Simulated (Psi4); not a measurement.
# MN15/def2-TZVP (density fitting with def2-universal-jkfit, sweep point 3) run of SiH2Br2 (SMILES Br[SiH2]Br)

Aim: the vertical ionisation energy of SiH2Br2 at MN15/def2-TZVP (density fitting with def2-universal-jkfit, sweep point 3), from 2 runs. 

The calculation is run with Psi4 1.11.

8 further runs of the same task are left out: 2 for a known fault of the program, 4 that didn't finish, 2 set aside as unsound or not needed.

## Step 1: Starting point

SiH2Br2 has 5 atoms, charge 0, and is taken as a singlet. As SMILES, `Br[SiH2]Br`. The shape is that of a PBE0-D4/def2-TZVP optimisation.

Bond lengths: Br1–Si2 2.207 Å, Si2–Br3 2.207 Å, Si2–H4 1.476 Å, Si2–H5 1.476 Å. Angles: Br1–Si2–Br3 110.8°, Br1–Si2–H4 108.4°, Br1–Si2–H5 108.4°, Br3–Si2–H4 108.4°, Br3–Si2–H5 108.4°, H4–Si2–H5 112.5°.

## Step 2: The energy at MN15/def2-TZVP (density fitting with def2-universal-jkfit, sweep point 3)

Contents of calc.inp:

```
memory 1600 MB

molecule molecule1 {
  0 1
  Br    -1.672690    -1.239290     0.362310
  Si     0.158230    -0.046290     0.054680
  Br    -0.295570     1.814160    -1.042010
  H      1.103430    -0.843230    -0.751710
  H      0.706590     0.314640     1.376730
  symmetry c1
}

set basis def2-TZVP
set puream true
set scf_type df
set dft_radial_points 99
set dft_spherical_points 590
set df_basis_scf def2-universal-jkfit

energy_value, wavefunction = energy("mn15", return_wfn=True)
```

Command:

```console
$ psi4 -n 1 calc.inp calc.out
```

calc.out:

```text
[...]
  Running in c1 symmetry.
[...]
  Nuclear repulsion =  448.279262821226382
[...]
  Multiplicity = 1
[...]
  Nalpha       = 43
  Nbeta        = 43
[...]
    Number of basis functions: 145
[...]
   @DF-RKS iter   1: -5439.03682632548680   -2.38744e+00   1.45859e-02 ADIIS/DIIS
[...]
   @DF-RKS iter   8: -5439.65752576578780   -4.20569e-08   3.43738e-07 DIIS
[...]
    Orbital Energies [Eh]
    ---------------------
    Doubly Occupied:
       1A   -480.027470     2A   -480.027458     3A    -65.337579
       4A    -61.278013     5A    -61.277994     6A    -55.928407
       7A    -55.928396     8A    -55.924734     9A    -55.924723
      10A    -55.924548    11A    -55.924537    12A     -8.302017
      13A     -8.302003    14A     -6.401714    15A     -6.401702
      16A     -6.393759    17A     -6.393749    18A     -6.393314
      19A     -6.393303    20A     -5.228656    21A     -3.753078
      22A     -3.751016    23A     -3.747867    24A     -2.693505
      25A     -2.693494    26A     -2.691301    27A     -2.691290
      28A     -2.690960    29A     -2.690949    30A     -2.684675
      31A     -2.684672    32A     -2.684665    33A     -2.684661
      34A     -0.839743    35A     -0.816011    36A     -0.581964
[...]
  @DF-RKS Final Energy: -5439.65752576578780
   => Energetics <=
    Nuclear Repulsion Energy =            448.2792628212263821
    One-Electron Energy =               -8458.4829436845375312
    Two-Electron Energy =                2687.2721082649081836
    DFT Exchange-Correlation Energy =    -116.7259531673845601
    Empirical Dispersion Energy =           0.0000000000000000
    VV10 Nonlocal Energy =                  0.0000000000000000
    Total Energy =                      -5439.6575257657877955
[...]
 Multipole Moments:
 ------------------------------------------------------------------------------------
     Multipole            Electronic (a.u.)      Nuclear  (a.u.)        Total (a.u.)
 ------------------------------------------------------------------------------------
 L = 1.  Multiply by 2.5417464519 to convert [e a0] to [Debye]
 Dipole X            :         -6.0400199            6.4150284            0.3750085
 Dipole Y            :          1.7640540           -1.8737448           -0.1096908
 Dipole Z            :         -2.0857688            2.2153550            0.1295863
 Magnitude           :                                                    0.4116504
[...]
```

Wall time 35 s (1 thread of Intel Xeon at 2.70GHz, shared host); peak memory 1.1 GiB.

## Step 3: The doublet cation at the same level

Contents of calc.in:

```
memory 1600 mb

molecule {
  1 2
  Br    -1.672690    -1.239290     0.362310
  Si     0.158230    -0.046290     0.054680
  Br    -0.295570     1.814160    -1.042010
  H      1.103430    -0.843230    -0.751710
  H      0.706590     0.314640     1.376730
  symmetry c1
}

set {
  reference            uks
  puream               true
  scf_type             df
  dft_radial_points    99
  dft_spherical_points 590
  df_basis_scf         def2-universal-jkfit
  maxiter              100
}

result, w = energy('mn15/def2-TZVP', return_wfn=True)
```

Command:

```console
$ psi4 calc.in calc.out -n 1
```

calc.out:

```text
[...]
  Running in c1 symmetry.
[...]
  Nuclear repulsion =  448.279262821226382
[...]
  Multiplicity = 2
[...]
  Nalpha       = 43
  Nbeta        = 42
[...]
    Number of basis functions: 145
[...]
   @DF-UKS iter   1: -5438.72083834463228   -2.07145e+00   1.40938e-02 DIIS/ADIIS
[...]
   @DF-UKS iter  10: -5439.25950254252439   -1.71231e-07   5.46916e-07 DIIS
[...]
   @S^2 Observed:                7.551243751E-01
[...]
    Orbital Energies [Eh]
    ---------------------
    Alpha Occupied:
       1A   -480.270579     2A   -480.270538     3A    -65.553749
       4A    -61.520139     5A    -61.520095     6A    -56.169219
       7A    -56.169179     8A    -56.168809     9A    -56.168765
      10A    -56.165219    11A    -56.165179    12A     -8.542566
      13A     -8.542524    14A     -6.640022    15A     -6.639975
      16A     -6.639652    17A     -6.639614    18A     -6.630828
      19A     -6.630789    20A     -5.445931    21A     -3.969971
      22A     -3.968154    23A     -3.965386    24A     -2.934234
      25A     -2.934192    26A     -2.934077    27A     -2.934034
      28A     -2.927334    29A     -2.927297    30A     -2.927122
      31A     -2.927078    32A     -2.924989    33A     -2.924949
      34A     -1.072390    35A     -1.050201    36A     -0.803088
[...]
  @DF-UKS Final Energy: -5439.25950254252439
   => Energetics <=
    Nuclear Repulsion Energy =            448.2792628212263821
    One-Electron Energy =               -8438.3864653055516101
    Two-Electron Energy =                2667.3822076387536981
    DFT Exchange-Correlation Energy =    -116.5345076969526446
    Empirical Dispersion Energy =           0.0000000000000000
    VV10 Nonlocal Energy =                  0.0000000000000000
    Total Energy =                      -5439.2595025425243875
[...]
 Multipole Moments:
 ------------------------------------------------------------------------------------
     Multipole            Electronic (a.u.)      Nuclear  (a.u.)        Total (a.u.)
 ------------------------------------------------------------------------------------
 L = 1.  Multiply by 2.5417464519 to convert [e a0] to [Debye]
 Dipole X            :         -5.5394919            6.4150284            0.8755364
 Dipole Y            :          1.6184741           -1.8737448           -0.2552707
 Dipole Z            :         -1.9132507            2.2153550            0.3021044
 Magnitude           :                                                    0.9607259
[...]
```

Run time: 61 s. Hardware: 1 thread of Intel Xeon at 2.70GHz, shared host; peak memory 1.1 GiB.

## Step 4: What came out

Level: MN15/def2-TZVP (density fitting with def2-universal-jkfit, sweep point 3).

| quantity | value |
| --- | --- |
| singlet SiH2Br2: total energy | -5439.65753 Eh |
| singlet SiH2Br2: dipole moment | 1.05 D |
| singlet SiH2Br2: HOMO energy | -9.33 eV |
| singlet SiH2Br2: LUMO energy | -0.06 eV |
| singlet SiH2Br2: HOMO–LUMO gap | 9.27 eV |
| doublet cation: total energy | -5439.25950 Eh |
| doublet cation: HOMO energy (highest over α and β) | -14.49 eV |
| doublet cation: LUMO energy (lowest over α and β) | -12.33 eV |
| doublet cation: ⟨S²⟩ | 0.755 |
| vertical ionisation energy (to the doublet cation) | 10.831 eV |

The vertical ionisation energy comes to 10.83 eV (1045 kJ/mol). −ε(HOMO) before ionisation, 9.33 eV, is 1.50 eV below this ionisation energy.
